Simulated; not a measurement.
# YMn3 (AuCu3 type): response to moved atoms and strain, part 4 of 4

How does YMn3 (AuCu3 type) push back when it is distorted? Each run changes the relaxed cell in one way. The cell was built by placing the elements on the sites of a structure type; the runs don't test whether it is the stable form.

DFT PBE, scalar-relativistic, plane waves, PAW.

### Step 7. All atoms moved at random (σ = 0.15 Å), cell strained at random (1 %)

The input, input.yaml:

```yaml
crystal:
  lattice:
    - [4.0086379837, -0.014201798, 0.0133027937]
    - [-0.014201798, 4.1287503741, -0.0006002593]
    - [0.0133027937, -0.0006002593, 4.1358930232]
  atoms:
    - { symbol: "Y", position: [0.0151445542, 0.0651687469, 0.00649607] }
    - { symbol: Mn, position: [-0.0314526474, 0.4905186349, 0.453386697], spin: 3.65 }
    - { symbol: Mn, position: [0.4919510311, 0.4654821745, 0.038203666], spin: 3.65 }
    - { symbol: Mn, position: [0.5243570621, -0.0211695563, 0.501913567], spin: 3.65 }
basis:
  ecutwfc: 420
  ecutrho_ratio: 4
kpoints:
  mp_grid: { grid: [8, 8, 8] }
hamiltonian:
  xc: pbe
scf:
  occupations: { method: gaussian, width: 0.05 }
output:
  forces: true
  stress: true
  eigenvalues: true
  populations: true
magnetization:
  spin_polarized: true
```

Started as:

```console
dft run input.yaml --threads 2 --pin off --max-ram 2662MiB --backend cpu --events-out ev --progress --plain --runs-dir out
```

The program printed:

```text
Warning: RAYON_NUM_THREADS=2 ignored (pool sized by the plan → 2); use --threads N
Engine: dft, aarch64-unknown-linux-gnu
Pseudopotentials: kind: paw
Pseudopotential: Y, paw, valence charge 11, recommended cutoff 420 eV (normal), Y.paw
Pseudopotential: Mn, paw, valence charge 15, recommended cutoff 420 eV (normal), Mn.paw
Functional definition: PBE
  parameter kappa = 0.804
  parameter beta = 0.06672455060314922
  exchange = pbe_x(kappa = kappa, mu = beta*pi^2/3)
  correlation = pbe_c(beta = beta)
Crystal: 4 atoms, lattice volume = 68.450 Å³
Basis set: ecut = 420 eV, 1341 PW (Γ), exchange–correlation on 54×60×60 points (8 copies of the dense FFT grid, shifted against one another)
Bands: 41, of which v1, the nominal top of the filled ones, is band 28 counted from 1 (27 counted from 0)
Symmetry: 1 space group operations
Space group: P1 (ITA 1), of the structure as read, at distance tolerance 4.1e-5 Å
Magnetic group: BNS 1.1 (UNI 1), of the structure as read, at distance tolerance 4.1e-5 Å
k-points: 260 of 512 (time reversal used)
Non-local potential: Y, projectors of the file, l = 0: 3, l = 1: 2, l = 2: 2, l = 3: 1
Non-local potential: Mn, projectors of the file, l = 0: 3, l = 1: 2, l = 2: 3, l = 3: 1
PAW form: soft (Blöchl's): semilocal exchange-correlation on the pseudo side does not see the compensation charge
PAW one-centre angular grid: Y, 590 points (default); XC on 64 Gauss nodes
PAW one-centre angular grid: Mn, 590 points (default); XC on 64 Gauss nodes
Initial density: superposition of atomic densities (chi_scale 0.1, normalization cell)
Starting moments: Σ|m| = 10.95 μB on 3 of 4 sites
Initial wavefunctions: pseudopotential atomic-orbital guess
Functional: x = pbe(κ = 0.804, μ = 0.2195149727645171), c = pbe(β = 0.06672455060314922)
SCF iter   1: F=—  HF=-15542.225368 eV  |F-HF|=—  |Δ(HF+E_count)|=         —  Δρ=3.86e-2 (↑3.86e-2 ↓2.25e-2)  dr2=2.15e0  dr2_m=2.83e-1  M=9.830 μB ∫|m|=10.134 μB  β_m=0.30  ethr=3.10e-3  ⟨swp⟩=5.6  Hψ=68548  notcnv=0  defer=66
Mixer restart at iter 1: flushing history
preconditioner: auto → Kerker (q_TF=auto, 2.639 Å⁻¹)  [metal: Δε(μ)=0.006 eV  Ē_g=9.247 eV  σ=0.050 eV  W_gap=0.07  n_scr=18 (ndim 8)  ℏωp=24.6 eV  f_vac=0.000  D(μ)=2.61/eV (n_scr^D=18)]
spin=Collinear: Kerker preconditioning applied to the charge; magnetization (m = ρ↑ − ρ↓) channel mixes plain (no charge-response kernel on spin).
SCF iter   2: F=—  HF=-15541.707688 eV  |F-HF|=—  |Δ(HF+E_count)|=   5.18e-1  Δρ=1.71e-2 (↑1.37e-2 ↓1.71e-2)  dr2=7.08e-1  dr2_m=7.90e-2  M=9.872 μB ∫|m|=10.259 μB  β_m=0.38  ethr=3.10e-3  ⟨swp⟩=2.0  Hψ=30485  notcnv=0  defer=1652
SCF iter   3: F=—  HF=-15542.250549 eV  |F-HF|=—  |Δ(HF+E_count)|=   5.43e-1  Δρ=1.29e-2 (↑1.02e-2 ↓1.29e-2)  dr2=4.52e-1  dr2_m=2.70e-2  M=9.844 μB ∫|m|=10.274 μB  β_m=0.69  ethr=1.26e-3  ⟨swp⟩=2.0  Hψ=26329  notcnv=0  defer=1652
SCF iter   4: F=—  HF=-15542.819822 eV  |F-HF|=—  |Δ(HF+E_count)|=   5.69e-1  Δρ=6.59e-3 (↑6.03e-3 ↓6.59e-3)  dr2=1.62e-1  dr2_m=2.39e-3  M=9.705 μB ∫|m|=10.195 μB  β_m=0.79  ethr=8.08e-4  ⟨swp⟩=2.5  Hψ=32973  notcnv=0  defer=1652
SCF iter   5: F=—  HF=-15542.859157 eV  |F-HF|=—  |Δ(HF+E_count)|=   3.93e-2  Δρ=5.03e-3 (↑5.03e-3 ↓2.90e-3)  dr2=3.14e-2  dr2_m=1.01e-3  M=9.623 μB ∫|m|=10.147 μB  β_m=0.69  ethr=2.88e-4  ⟨swp⟩=3.0  Hψ=37991  notcnv=0  defer=1561
SCF iter   6: F=—  HF=-15542.854644 eV  |F-HF|=—  |Δ(HF+E_count)|=   4.51e-3  Δρ=2.07e-3 (↑2.07e-3 ↓1.93e-3)  dr2=6.80e-3  dr2_m=2.55e-4  M=9.621 μB ∫|m|=10.156 μB  β_m=0.83  ethr=5.60e-5  ⟨swp⟩=2.3  Hψ=34370  notcnv=0  defer=1543
SCF iter   7: F=—  HF=-15542.855394 eV  |F-HF|=—  |Δ(HF+E_count)|=   7.50e-4  Δρ=7.14e-4 (↑7.14e-4 ↓3.22e-4)  dr2=7.05e-4  dr2_m=6.21e-5  M=9.632 μB ∫|m|=10.178 μB  β_m=0.88  ethr=1.21e-5  ⟨swp⟩=2.5  Hψ=38876  notcnv=0  defer=1543
SCF iter   8: F=—  HF=-15542.855246 eV  |F-HF|=—  |Δ(HF+E_count)|=   1.47e-4  Δρ=2.22e-4 (↑2.22e-4 ↓1.36e-4)  dr2=3.76e-5  dr2_m=1.30e-5  M=9.631 μB ∫|m|=10.180 μB  β_m=0.90  ethr=1.26e-6  ⟨swp⟩=2.1  Hψ=25694  notcnv=0  defer=1543
SCF iter   9: F=—  HF=-15542.855250 eV  |F-HF|=—  |Δ(HF+E_count)|=   3.21e-6  Δρ=1.29e-4 (↑1.29e-4 ↓1.12e-4)  dr2=2.09e-5  dr2_m=3.42e-6  M=9.630 μB ∫|m|=10.181 μB  β_m=0.78  ethr=6.71e-8  ⟨swp⟩=2.0  Hψ=33048  notcnv=0  defer=1543
SCF iter  10: F=—  HF=-15542.855249 eV  |F-HF|=—  |Δ(HF+E_count)|=   9.99e-7  Δρ=5.70e-5 (↑4.36e-5 ↓5.70e-5)  dr2=4.09e-6  dr2_m=6.27e-7  M=9.630 μB ∫|m|=10.181 μB  β_m=0.88  ethr=3.74e-8  ⟨swp⟩=2.4  Hψ=30847  notcnv=0  defer=1543
SCF iter  11: F=—  HF=-15542.855249 eV  |F-HF|=—  |Δ(HF+E_count)|=   2.65e-7  Δρ=2.51e-5 (↑2.51e-5 ↓2.31e-5)  dr2=1.34e-6  dr2_m=1.21e-8  M=9.630 μB ∫|m|=10.182 μB  β_m=0.87  ethr=7.30e-9  ⟨swp⟩=2.1  Hψ=27876  notcnv=0  defer=1543
SCF iter  12: F=—  HF=-15542.855249 eV  |F-HF|=—  |Δ(HF+E_count)|=   7.33e-8  Δρ=7.61e-6 (↑7.20e-6 ↓7.61e-6)  dr2=1.16e-7  dr2_m=4.87e-9  M=9.630 μB ∫|m|=10.182 μB  β_m=0.94  ethr=2.39e-9  ⟨swp⟩=2.1  Hψ=27295  notcnv=0  defer=1543
SCF iter  13: F=—  HF=-15542.855249 eV  |F-HF|=—  |Δ(HF+E_count)|=   1.47e-8  Δρ=1.72e-6 (↑1.07e-6 ↓1.72e-6)  dr2=5.66e-9  dr2_m=2.29e-10  M=9.630 μB ∫|m|=10.182 μB  β_m=0.97  ethr=2.07e-10  ⟨swp⟩=2.0  Hψ=27018  notcnv=0  defer=1543
SCF iter  14: F=-15542.855249 eV  HF=-15542.855249 eV  |F-HF|=1.68e-8  |Δ(HF+E_count)|=   1.73e-9  Δρ=2.91e-6 (↑1.81e-6 ↓2.91e-6)  dr2=1.80e-8  dr2_m=2.77e-10  M=9.630 μB ∫|m|=10.182 μB  ethr=1.01e-11  ⟨swp⟩=7.7  Hψ=68921  notcnv=0
SCF 1 converged in 14 iterations: F = -15542.855249 eV  dr2 = 1.80e-8
SCF converged after 14 iterations
Magnetization: 9.6297 μB (32.8148 up, 23.1852 down)
Absolute magnetization: 10.1829 μB (∫|ρ↑−ρ↓|, with the PAW one-centre terms)
Spin contamination: 0.3141 ħ² per cell (⟨S²⟩ above its minimum at these occupations)
Per-site moments (μB) at R_I (Å): [(-0.09489187332360331, 1.0403924563466036), (3.098375454352181, 1.0543686881289864), (2.9831243955888564, 1.0403924563466036), (3.3437677497489773, 1.1161068114776547)]
Free energy (F): -15542.855249 eV
Harris-Foulkes:  -15542.855249 eV  (|F-HF|=1.68e-8)
Internal energy: -15542.850809 eV  (E = F + TS)
E sigma→0 (E₀):  -15542.853029 eV
Entropy (-TS):   -0.004440 eV (-1.110 meV/atom)
Fermi energy:    13.805723 eV
--- Per-component energies (eV) ---
  E_band       = -814.645234
  E_kinetic    = 1221.468840
  E_local      = -6778.398819  (includes V_loc(G=0)·N_el)
  E_nonlocal   = 791.495231
  E_hartree    = 2775.342009
  E_xc         = -513.054257
  E_vxc        = -633.811913  (∫ρ·V_xc dr)
  E_paw        = -6736.061600  (= ΣΔE_a)
  E_vpaw       = -966.079064  (= ΣTr[D̂ρ^β])
  E_aug_tail   = -0.000025  (compensation charges beyond the density's cutoff)
  E_ewald      = -6303.642186
  E_smearing   = -0.004440  (= −TS)
  E_closure    = 0.000000  (closes the sum)
  Σ components = -15542.855249   (vs F -15542.855249, Δ=0.00e0)
--- Forces (eV/Å), atoms counted from 1 ---
  atom   1  Y     -0.38049266    -2.70077071    -0.96124124
  atom   2  Mn     0.53347200     0.96148065     1.58026530
  atom   3  Mn     0.46338059     1.71319567    -0.54802481
  atom   4  Mn    -0.61635667     0.02613263    -0.07101779
  max |Σ_I F_I| component: 3.82e-5 eV/Å
--- Stress (GPa, compression-positive) ---
        7.320017       0.547421       0.451312
        0.547422       3.225055       2.426459
        0.451312       2.426459       3.279440
  P = ⅓ Tr σ = 4.6082 GPa (46.082 kbar)
--- Band table (eV; the first three rows and the last of 520) ---
  k-point 0 ↑: bands = ["-66.7809", "-66.5533", "-66.4742", "-35.5866", "-35.5675", "-35.4742", "-35.3870", "-35.3039", "-35.3016", "-35.2866", "-35.1864", "-35.1514", "-27.5713", "-7.7637", "-7.7241", "-7.6565", "7.1074", "9.8664", "9.9234", "10.2090", "10.4242", "10.5313", "10.5968", "11.8681", "11.9893", "12.0846", "12.6267", "12.7106", "13.1285", "13.3900", "13.3941", "13.5554", "15.1143", "16.1274", "16.2222", "16.6036", "17.5095", "18.4590", "18.6333", "18.8513", "22.1893"]
  k-point 1 ↑: bands = ["-66.7808", "-66.5532", "-66.4744", "-35.5864", "-35.5674", "-35.4734", "-35.3866", "-35.3031", "-35.3014", "-35.2868", "-35.1881", "-35.1525", "-27.5702", "-7.7673", "-7.7303", "-7.6650", "7.2810", "9.9221", "10.0094", "10.2625", "10.4484", "10.6113", "10.6756", "11.8690", "11.9717", "12.1019", "12.5755", "12.6841", "13.0554", "13.1744", "13.3555", "13.4154", "14.9423", "15.3369", "16.4346", "16.8887", "17.3873", "18.3884", "18.7258", "19.3040", "22.1495"]
  k-point 2 ↑: bands = ["-66.7808", "-66.5529", "-66.4746", "-35.5861", "-35.5671", "-35.4714", "-35.3855", "-35.3022", "-35.3005", "-35.2866", "-35.1925", "-35.1553", "-27.5675", "-7.7855", "-7.7429", "-7.6779", "7.7778", "10.0240", "10.2452", "10.4136", "10.5487", "10.8148", "10.8792", "11.7726", "11.9911", "12.1458", "12.3695", "12.5978", "12.7097", "12.8686", "13.0077", "13.4033", "13.7738", "15.4307", "16.2292", "16.5951", "17.6597", "18.4418", "19.2153", "19.9404", "21.3469"]
  k-point 259 ↓: bands = ["-63.1917", "-63.1671", "-63.1483", "-32.1662", "-32.0991", "-32.0729", "-32.0265", "-31.9980", "-31.9783", "-31.9351", "-31.8643", "-31.8244", "-27.6329", "-7.9452", "-7.9221", "-7.8490", "10.9388", "11.1242", "11.1463", "12.5473", "13.6049", "14.1132", "14.2227", "14.3780", "14.4446", "14.6519", "14.8750", "14.9203", "15.1301", "15.2229", "15.3961", "15.5494", "16.2736", "16.3361", "16.3495", "17.5515", "17.7054", "17.9070", "19.0028", "19.5397", "22.4350"]
--- Löwdin populations: 4 sites ---
  site symbol       q [e]    m [muB]
     0      Y     11.6064    -0.4283
     1     Mn     14.6325     3.3464
     2     Mn     14.6630     3.2214
     3     Mn     14.5665     3.5505
  spilling = 0.009493 (of n_electrons = 56.000000)
```

Run time: 4 min. Hardware: 2 threads of Arm Neoverse N1, shared host; peak memory 1.2 GiB.

Result: volume 17.113 Å³/atom, pressure 4.61 GPa, a metal on this mesh, moments in the atoms' spheres Y -0.09; Mn 3.10, 2.98, 3.34 μB.

Forces on the atoms, as numbers:

| atom | x (eV/Å) | y (eV/Å) | z (eV/Å) |
| --- | --- | --- | --- |
| Y1 | -0.380 | -2.701 | -0.961 |
| Mn2 | 0.533 | 0.961 | 1.580 |
| Mn3 | 0.463 | 1.713 | -0.548 |
| Mn4 | -0.616 | 0.026 | -0.071 |

### Step 8. The distortions side by side

The summary covers parts 1 to 4.

| change | change of free energy (meV/atom) | largest force (eV/Å) | largest change of stress (GPa) |
| --- | --- | --- | --- |
| atom 4 (Mn) moved 0.02 Å along y | 0.10 | 0.041 | 0.01 |
| atom 3 (Mn) moved 0.2 Å along y | 29.10 | 1.167 | 0.87 |
| strain e3 = -0.01, atoms carried along | 0.72 | 0.000 | 1.30 |
| strain e2 = +0.02, atoms carried along | 2.78 | 0.000 | 2.54 |
| all atoms moved at random (σ = 0.06 Å), cell strained at random (1 %) | 30.11 | 0.909 | 1.19 |
| all atoms moved at random (σ = 0.15 Å), cell strained at random (1 %) | 198.29 | 2.892 | 7.32 |

Moving atom 4 by 0.02 Å meets a restoring force of 0.041 eV/Å along the move, a force constant of about 2.1 eV/Å². Moving atom 3 by 0.20 Å meets a restoring force of 1.167 eV/Å along the move, a force constant of about 5.8 eV/Å². The strain e3 = -0.01 changes that stress component by +1.30 GPa (compression positive), a ratio of 130 GPa; that is a secant over a finite strain with the atoms carried along, not the elastic constant. The strain e2 = +0.02 changes that stress component by -2.54 GPa (compression positive), a ratio of 127 GPa; that is a secant over a finite strain with the atoms carried along, not the elastic constant. No change lowers the energy by more than 0.5 meV/atom; other distortions weren't tried.
